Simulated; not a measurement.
# Zr4CN3: further runs on a relaxed guess, part 3 of 3

The task, for Zr4CN3: see whether it has a gap, which orbitals make up the states near it and how charge is shared, tighten the relaxation, compute its phonons and repeat the electronic structure at other levels of theory.

DFT PBE, scalar-relativistic, plane waves, PAW.

## Step 6: Level of theory: r2SCAN

input.yaml reads:

```yaml
crystal:
  lattice:
    - [4.6227890826, 0.0, 0.0]
    - [0.0, 4.6227890826, 0.0]
    - [0.0, 0.0, 4.6227890826]
  atoms:
    - { symbol: Zr, position: [0.5, 0.0, 0.0] }
    - { symbol: Zr, position: [0.0, 0.5, 0.0] }
    - { symbol: Zr, position: [0.0, 0.0, 0.5] }
    - { symbol: Zr, position: [0.5, 0.5, 0.5] }
    - { symbol: C, position: [0.0, 0.0, 0.0] }
    - { symbol: "N", position: [0.0, 0.5, 0.5] }
    - { symbol: "N", position: [0.5, 0.0, 0.5] }
    - { symbol: "N", position: [0.5, 0.5, 0.0] }
basis:
  ecutwfc: 500
kpoints:
  mp_grid: { grid: [8, 8, 8] }
  band_path:
    path:
      - [[0.0, 0.0, 0.0], [0.0, 0.5, 0.0], [0.5, 0.5, 0.0], [0.0, 0.0, 0.0], [0.5, 0.5, 0.5], [0.0, 0.5, 0.0]]
      - [[0.5, 0.5, 0.5], [0.5, 0.5, 0.0]]
    npoints: 14
hamiltonian:
  xc: r2scan
scf:
  occupations: { method: gaussian, width: 0.1 }
  n_extra_bands: 20
output:
  forces: true
  stress: true
  eigenvalues: true
  populations: true
  dos: { projected: true, de: 0.02, nscf_kmesh: { grid: [10, 10, 10] } }
  bader: true
  write_density: true
  write_potential: true
  elf: true
  volumetric_format: npy
```

Run with:

```console
$ dft run input.yaml --threads 1 --pin off --max-ram 2048MiB --backend cpu --events-out ev --progress --plain --runs-dir out
```

What it wrote:

```text
Warning: RAYON_NUM_THREADS=1 ignored (pool sized by the plan → 1); use --threads N
scf.n_extra_bands = 20 over 34 filled bands (N_el = 67.0): the run solves 54 bands
Engine: dft, x86_64-unknown-linux-gnu
Pseudopotentials: kind: paw
Pseudopotential: Zr, paw, valence charge 12, recommended cutoff 500 eV (meta_gga), Zr.paw
Pseudopotential: C, paw, valence charge 4, recommended cutoff 500 eV (meta_gga), C.paw
Pseudopotential: N, paw, valence charge 5, recommended cutoff 500 eV (meta_gga), N.paw
Functional definition: r2SCAN
  parameter k0 = 0.174
  parameter k1 = 0.065
  parameter a1 = 4.9479
  exchange = r2scan_x(k0 = k0, k1 = k1, a1 = a1)
  correlation = r2scan_c
Crystal: 8 atoms, lattice volume = 98.790 Å³
Basis set: ecut = 500 eV, 2517 PW (Γ), exchange–correlation on 144×144×144 points (64 copies of the dense FFT grid, shifted against one another)
Bands: 54, of which v1, the nominal top of the filled ones, is band 34 counted from 1 (33 counted from 0)
Symmetry: 48 space group operations
Space group: Pm-3m (ITA 221), of the structure as read, at distance tolerance 4.6e-5 Å
k-points: 35 of 512
Non-local potential: Zr, projectors of the file, l = 0: 3, l = 1: 2, l = 2: 2, l = 3: 2
Non-local potential: C, projectors of the file, l = 0: 2, l = 1: 2, l = 2: 1
Non-local potential: N, projectors of the file, l = 0: 2, l = 1: 2, l = 2: 1
PAW form: soft (Blöchl's): semilocal exchange-correlation on the pseudo side does not see the compensation charge
PAW frozen core: Zr, regenerated for the run's functional (the file was generated under x = pbe(κ = 0.804, μ = 0.2195149727645171), c = pbe(β = 0.06672455060314922))
PAW frozen core: C, regenerated for the run's functional (the file was generated under x = pbe(κ = 0.804, μ = 0.2195149727645171), c = pbe(β = 0.06672455060314922))
PAW frozen core: N, regenerated for the run's functional (the file was generated under x = pbe(κ = 0.804, μ = 0.2195149727645171), c = pbe(β = 0.06672455060314922))
PAW one-centre angular grid: Zr, 590 points (default); XC on 160 Gauss nodes
PAW one-centre angular grid: C, 302 points (default); XC on 239 of its mesh's 2573 points in the sphere
PAW one-centre angular grid: N, 302 points (default); XC on 160 Gauss nodes
Initial density: superposition of atomic densities (neutral atoms: chi_scale 0, normalization atom), corrected by the library's trained network
Initial wavefunctions: pseudopotential atomic-orbital guess
Functional: x = r2scan, c = r2scan; τ floored in thin density (d = 2e-4 eV/Å³)
SCF iter   1: F=—  HF=-18199.933834 eV  |F-HF|=—  |Δ(HF+E_count)|=         —  Δρ=1.17e-2  dr2=1.71e-1  dr2_τ=4.67e-1  ethr=1.77e-3  ⟨swp⟩=5.1  Hψ=7411  notcnv=0  defer=96
preconditioner: auto → Kerker (q_TF=auto, 2.557 Å⁻¹)  [metal: Δε(μ)=0.046 eV  Ē_g=11.407 eV  σ=0.100 eV  W_gap=0.26  n_scr=26 (ndim 8)  ℏωp=22.1 eV  f_vac=0.000  D(μ)=2.51/eV (n_scr^D=18)]
SCF iter   2: F=—  HF=-18200.178157 eV  |F-HF|=—  |Δ(HF+E_count)|=   2.44e-1  Δρ=7.02e-3  dr2=4.77e-2  dr2_τ=2.10e-3  ethr=2.56e-4  ⟨swp⟩=2.0  Hψ=3060  notcnv=0  defer=475
SCF iter   3: F=—  HF=-18200.174698 eV  |F-HF|=—  |Δ(HF+E_count)|=   3.46e-3  Δρ=2.06e-3  dr2=2.91e-3  dr2_τ=3.76e-4  ethr=7.12e-5  ⟨swp⟩=2.0  Hψ=2067  notcnv=0  defer=475
SCF iter   4: F=—  HF=-18200.174971 eV  |F-HF|=—  |Δ(HF+E_count)|=   2.73e-4  Δρ=1.05e-3  dr2=1.47e-3  dr2_τ=1.13e-4  ethr=4.34e-6  ⟨swp⟩=2.0  Hψ=2029  notcnv=0  defer=475
SCF iter   5: F=—  HF=-18200.174907 eV  |F-HF|=—  |Δ(HF+E_count)|=   6.40e-5  Δρ=5.38e-4  dr2=3.82e-4  dr2_τ=3.74e-6  ethr=2.19e-6  ⟨swp⟩=2.5  Hψ=1975  notcnv=0  defer=475
SCF iter   6: F=—  HF=-18200.174924 eV  |F-HF|=—  |Δ(HF+E_count)|=   1.65e-5  Δρ=2.24e-4  dr2=6.54e-5  dr2_τ=1.67e-6  ethr=5.70e-7  ⟨swp⟩=2.0  Hψ=1915  notcnv=0  defer=475
SCF iter   7: F=—  HF=-18200.174923 eV  |F-HF|=—  |Δ(HF+E_count)|=   7.67e-7  Δρ=2.75e-5  dr2=8.81e-7  dr2_τ=1.53e-7  ethr=9.76e-8  ⟨swp⟩=2.0  Hψ=2158  notcnv=0  defer=475
SCF iter   8: F=—  HF=-18200.174923 eV  |F-HF|=—  |Δ(HF+E_count)|=   1.95e-7  Δρ=1.00e-5  dr2=1.22e-7  dr2_τ=3.18e-9  ethr=1.31e-9  ⟨swp⟩=2.0  Hψ=2033  notcnv=0  defer=475
SCF iter   9: F=-18200.174923 eV  HF=-18200.174923 eV  |F-HF|=5.35e-10  |Δ(HF+E_count)|=   4.11e-9  Δρ=7.25e-7  dr2=3.16e-10  dr2_τ=2.96e-11  ethr=1.49e-10  ⟨swp⟩=13.7  Hψ=12003  notcnv=0
SCF 1 converged in 9 iterations: F = -18200.174923 eV  dr2 = 3.16e-10
NSCF: frozen V_eff on 86 k-points
NSCF: frozen V_eff on 56 k-points
SCF converged after 9 iterations
Free energy (F): -18200.174923 eV
Harris-Foulkes:  -18200.174923 eV  (|F-HF|=5.35e-10)
Internal energy: -18200.162244 eV  (E = F + TS)
E sigma→0 (E₀):  -18200.168583 eV
Entropy (-TS):   -0.012680 eV (-1.585 meV/atom)
Fermi energy:    17.223291 eV
--- Per-component energies (eV) ---
  E_band       = -183.981927
  E_kinetic    = 1823.471444
  E_local      = -2479.598675  (includes V_loc(G=0)·N_el)
  E_nonlocal   = 469.693985
  E_hartree    = 746.581166
  E_xc         = -858.373910
  E_vxc        = -1174.830384  (∫ρ·V_xc dr)
  E_paw        = -12367.071857  (= ΣΔE_a)
  E_vpaw       = -383.164953  (= ΣTr[D̂ρ^β])
  E_aug_tail   = 0.000088  (compensation charges beyond the density's cutoff)
  E_vtau       = 67.284369  (kinetic-family band-sum trace: ∫τ·v_τ [+ j·A + Jᵃ·Aᵃ] dr)
  E_ewald      = -5534.092050
  E_core_change = -0.772434  (= ΣΔE_core)
  E_smearing   = -0.012680  (= −TS)
  E_closure    = 0.000000  (closes the sum)
  Σ components = -18200.174923   (vs F -18200.174923, Δ=0.00e0)
--- Forces (eV/Å), atoms counted from 1 ---
  atom   1  Zr     0.00000000    -0.00000000    -0.00000000
  atom   2  Zr     0.00000000    -0.00000000     0.00000000
  atom   3  Zr     0.00000000     0.00000000    -0.00000000
  atom   4  Zr     0.00000000    -0.00000000     0.00000000
  atom   5  C     -0.00000000     0.00000000    -0.00000000
  atom   6  N      0.00000000     0.00000000     0.00000000
  atom   7  N      0.00000000    -0.00000000     0.00000000
  atom   8  N      0.00000000    -0.00000000     0.00000000
  max |Σ_I F_I| component: 7.81e-29 eV/Å
--- Stress (GPa, compression-positive) ---
       -0.998877       0.000000       0.000000
       -0.000000      -0.998877       0.000000
       -0.000000       0.000000      -0.998877
  P = ⅓ Tr σ = -0.9989 GPa (-9.989 kbar)
--- Band table (eV; the first three rows and the last of 35) ---
  k-point 0: bands = ["-34.2785", "-33.9235", "-33.8089", "-33.8089", "-11.9513", "-11.9513", "-11.9513", "-11.4227", "-11.4227", "-11.4227", "-11.2957", "-11.2957", "-11.2957", "-10.9691", "-10.9691", "-10.9691", "0.1052", "0.5033", "0.5033", "4.7298", "12.5476", "12.5476", "12.5476", "13.8236", "13.8236", "13.8236", "13.9775", "13.9775", "13.9775", "14.0999", "14.0999", "14.0999", "16.0856", "16.0856", "16.0856", "17.0479", "17.0479", "17.0479", "18.9716", "18.9716", "20.6757", "20.6757", "20.7992", "20.8161", "21.7591", "21.7591", "21.7591", "22.0325", "22.0325", "22.0325", "22.2253", "22.2253", "24.7948", "27.0137"]
  k-point 1: bands = ["-34.2767", "-33.9209", "-33.8133", "-33.8088", "-11.9351", "-11.9351", "-11.9328", "-11.4297", "-11.4264", "-11.4264", "-11.3055", "-11.2983", "-11.2983", "-11.0078", "-10.9810", "-10.9810", "0.1997", "0.5699", "0.5807", "4.8297", "12.2937", "12.5124", "12.5124", "13.3233", "13.3233", "13.4334", "13.5649", "13.9482", "13.9482", "14.0602", "14.6394", "14.6394", "15.3641", "15.9960", "15.9960", "16.8687", "17.4726", "17.4726", "19.0269", "19.6172", "20.6269", "21.0878", "21.1451", "21.1655", "21.5723", "21.5723", "21.7605", "21.9537", "21.9537", "22.0341", "22.2412", "22.3501", "24.8120", "27.0694"]
  k-point 2: bands = ["-34.2724", "-33.9133", "-33.8251", "-33.8085", "-11.8908", "-11.8908", "-11.8808", "-11.4506", "-11.4506", "-11.4467", "-11.3290", "-11.2908", "-11.2908", "-11.1078", "-11.0131", "-11.0131", "0.4402", "0.7327", "0.7747", "5.0885", "11.7259", "12.4214", "12.4214", "12.5122", "12.6132", "12.9070", "12.9070", "13.8016", "13.8016", "14.1515", "14.3042", "14.9604", "14.9604", "16.3966", "16.3966", "16.4073", "18.3293", "18.3293", "19.1877", "20.2950", "20.4112", "20.9412", "20.9412", "21.5617", "21.7378", "21.7378", "21.7639", "21.8423", "22.0379", "22.3573", "22.4126", "22.7606", "24.7503", "27.0287"]
  k-point 34: bands = ["-34.2603", "-33.8514", "-33.8514", "-33.8514", "-12.2138", "-12.2138", "-12.2138", "-11.8995", "-11.2589", "-11.2589", "-11.2589", "-11.0468", "-11.0468", "-11.0468", "-10.9477", "-10.9477", "2.0815", "2.0815", "2.0815", "7.3009", "9.3944", "9.6348", "9.6348", "9.6348", "11.2782", "11.2782", "11.3895", "11.3895", "11.3895", "12.3570", "12.3570", "12.3570", "20.2588", "20.2588", "20.2588", "20.4394", "20.5146", "20.5146", "20.6120", "20.6120", "20.6120", "21.1061", "21.1061", "21.1061", "22.2895", "22.2895", "22.2895", "23.2186", "24.9304", "24.9304", "25.1544", "25.1544", "25.1544", "26.4674"]
--- Löwdin populations: 8 sites ---
  site symbol       q [e]
     0     Zr     11.1633
     1     Zr     11.1633
     2     Zr     11.1633
     3     Zr     11.1120
     4      C      4.8395
     5      N      5.7717
     6      N      5.7717
     7      N      5.7717
  spilling = 0.003635 (of n_electrons = 67.000000)
--- Bader charges: 8 sites ---
  site symbol  charge [e]  shift [e]
     0     Zr      1.9979     0.0010
     1     Zr      1.9979     0.0010
     2     Zr      1.9979     0.0010
     3     Zr      2.0169     0.0009
     4      C     -2.1580     0.0012
     5      N     -1.9509     0.0009
     6      N     -1.9509     0.0009
     7      N     -1.9509     0.0009
  estimated error of the sums over rays = 8.4e-4 e
```

Wall time 91 s (1 thread of Intel Xeon Platinum 8488C (Sapphire Rapids), shared host); peak memory 0.78 GiB.

By site:

| atom | Löwdin electrons | Bader charge (e) | Bader volume (Å³) |
| --- | --- | --- | --- |
| Zr1 | 11.16 | +2.00 | 11.4 |
| Zr2 | 11.16 | +2.00 | 11.4 |
| Zr3 | 11.16 | +2.00 | 11.4 |
| Zr4 | 11.11 | +2.02 | 11.7 |
| C5 | 4.84 | -2.16 | 14.3 |
| N6 | 5.77 | -1.95 | 12.9 |
| N7 | 5.77 | -1.95 | 12.9 |
| N8 | 5.77 | -1.95 | 12.9 |

The Löwdin counts miss 0.24 of the 67 electrons, which the atomic orbitals do not span, so they are no charges.

From bands.tsv, the levels nearest the Fermi level at the path's corners, in eV from the Fermi level:

| point | band 31 | band 32 | band 33 | band 34 | band 35 | band 36 | band 37 | band 38 |
| --- | --- | --- | --- | --- | --- | --- | --- | --- |
| Γ | -3.12 | -3.12 | -1.14 | -1.14 | -1.14 | -0.17 | -0.17 | -0.17 |
| X | -2.35 | -2.35 | -2.07 | -1.94 | 1.22 | 1.22 | 1.59 | 1.59 |
| M | -4.61 | -3.61 | 1.71 | 1.71 | 1.83 | 2.00 | 2.00 | 2.04 |
| Γ | -3.12 | -3.12 | -1.14 | -1.14 | -1.14 | -0.17 | -0.17 | -0.17 |
| R | -4.87 | -4.87 | 3.04 | 3.04 | 3.04 | 3.22 | 3.29 | 3.29 |
| X | -2.35 | -2.35 | -2.07 | -1.94 | 1.22 | 1.22 | 1.59 | 1.59 |
| R | -4.87 | -4.87 | 3.04 | 3.04 | 3.04 | 3.22 | 3.29 | 3.29 |
| M | -4.61 | -3.61 | 1.71 | 1.71 | 1.83 | 2.00 | 2.00 | 2.04 |

States per cell in windows of 1 eV, from dos.tsv and pdos.tsv (zero at the Fermi level):

```csv
from,to,total,Zr 4d,C 2p,N 2p
-8,-7,0.46,0.16,0.02,0.22
-7,-6,3.72,1.09,0.14,2.01
-6,-5,6.42,1.84,0.14,4.00
-5,-4,8.28,2.51,0.96,4.42
-4,-3,3.77,1.34,1.20,1.06
-3,-2,1.41,0.62,0.50,0.23
-2,-1,0.96,0.58,0.20,0.15
-1,0,1.81,1.33,0.16,0.27
0,1,2.66,2.06,0.16,0.34
1,2,3.66,2.89,0.16,0.42
2,3,4.62,3.86,0.13,0.42
3,4,8.20,6.82,0.29,0.70
4,5,7.12,5.55,0.27,0.50
5,6,4.64,2.60,0.16,0.58
```

A further 40 or so states lie below the table's range.

Density in a lattice plane of the grid's cell (edges 4.62 and 4.62 Å, at 0.000 of the third edge), which holds Zr and C and N.

Ten even steps from ' ' (0.17 e/Å³) to '@' (4.13 e/Å³):
```
------::..    ..--**@@@@%%@@@@**--..    ..::----
----::....      ..==##%%@@%%##==..      ....::--
::......          ..--==++==--..          ......
..                  ..........                  
                                                
......                ......                ....
++++--..          ....::::::....          ..--++
@@%%##==..      ..::--++++++--::..      ..==##%%
%%@@@@**--..    ..--**##%%##**--..    ..--**@@@@
**%%@@##--..    ..==##%%%%%%##==..    ..--##@@%%
%%@@@@**--..    ..--**##%%##**--..    ..--**@@@@
@@%%##==..      ..::--++++++--::..      ..==##%%
++++--..          ....::::::....          ..--++
......                ......                ....
                                                
..                  ..........                  
::......          ..--==++==--..          ......
----::....      ..==##%%@@%%##==..      ....::--
------::..    ..--**@@@@%%@@@@**--..    ..::----
------::..    ..--##@@%%**%%@@##--..    ..::----
```
Columns run along the first of these edges and rows up along the second, over one cell in 24 and 20 even steps from the bottom left corner. Atoms in the plane (fractional): Zr at (0.50, 0.00), Zr at (0.00, 0.50), C at (0.00, 0.00), N at (0.50, 0.50).

ELF in the same plane.

Ten even steps from ' ' (0.00) to '@' (0.81):
```
::--##@@@@**::--%%@@%%++--++%%@@%%--::**@@@@##--
##%%@@@@@@**::::**@@@@@@%%@@@@@@**::::**@@@@@@%%
@@@@@@@@%%++::..--**%%@@@@@@%%**--..::++%%@@@@@@
**********==::....::--======--::....::==********
::::::::::::..........................::::::::::
++==--::......::==++**********++==::......::--==
@@%%%%**--....==##%%@@@@@@@@@@%%##==....--**%%%%
%%@@@@@@**::..++%%@@@@@@%%@@@@@@%%++..::**@@@@@@
--++%%@@%%--..++@@@@%%++--++%%@@@@++..--%%@@%%++
  ..##@@%%--..++@@@@##::  ::##@@@@++..--%%@@##..
--++%%@@%%--..++@@@@%%++--++%%@@@@++..--%%@@%%++
%%@@@@@@**::..++%%@@@@@@%%@@@@@@%%++..::**@@@@@@
@@%%%%**--....==##%%@@@@@@@@@@%%##==....--**%%%%
++==--::......::==++**********++==::......::--==
::::::::::::..........................::::::::::
**********==::....::--======--::....::==********
@@@@@@@@%%++::..--**%%@@@@@@%%**--..::++%%@@@@@@
##%%@@@@@@**::::**@@@@@@%%@@@@@@**::::**@@@@@@%%
::--##@@@@**::--%%@@%%++--++%%@@%%--::**@@@@##--
  ..**@@@@**::==%%@@##..  ..##@@%%==::**@@@@**..
```
Columns run along the first of these edges and rows up along the second, over one cell in 24 and 20 even steps from the bottom left corner. Atoms in the plane (fractional): Zr at (0.50, 0.00), Zr at (0.00, 0.50), C at (0.00, 0.00), N at (0.50, 0.50).

Both are smooth fields of the valence electrons: close to the nuclei they are not physical.

Maxima of ELF outside the ion cores: 0.83 in the shell around N, 0.7 Å from N; 0.80 in the shell around C, 0.8 Å from C.

## Step 7: The levels side by side

| level | gap (eV) | pressure (GPa) | CPU time | against the first |
| --- | --- | --- | --- | --- |
| PBE | 0.00 | 0.0 | 68 s | × 1 |
| r2SCAN | 0.00 | -1.0 | 91 s | × 1.3 |

All at the geometry relaxed with the first.

## Step 8: Summary of results

What follows sums up all 3 parts.

| quantity | value |
| --- | --- |
| gap | none (metal) |
| states at the Fermi level | 2.35 per eV per cell |
| Bader charges | Zr +1.90 to +1.92, C -2.04, N -1.86 e |
| optical modes at Γ | 202 to 528 cm⁻¹ |
| gap (r2SCAN) | none (metal) |
| states at the Fermi level (r2SCAN) | 2.26 per eV per cell |
| Bader charges (r2SCAN) | Zr +2.00 to +2.02, C -2.16, N -1.95 e |

**Reading.** There is no gap at this level. Of the projected weight within 0.25 eV of the Fermi level, the largest part is Zr 4d (76 %). Charge transfer between the atoms is strong (Bader charges up to 2.0 e). All optical modes at Γ are real, so no distortion that keeps the cell lowers the energy to second order; that says nothing of other wave vectors. All levels find a metal. At this fixed cell r2SCAN gives -1.0 GPa, so it would relax to a smaller volume. Spin polarisation is off in the runs that give these values; a magnetic solution could lie lower. In a metal such response values depend on mesh and smearing, which were not converged here.
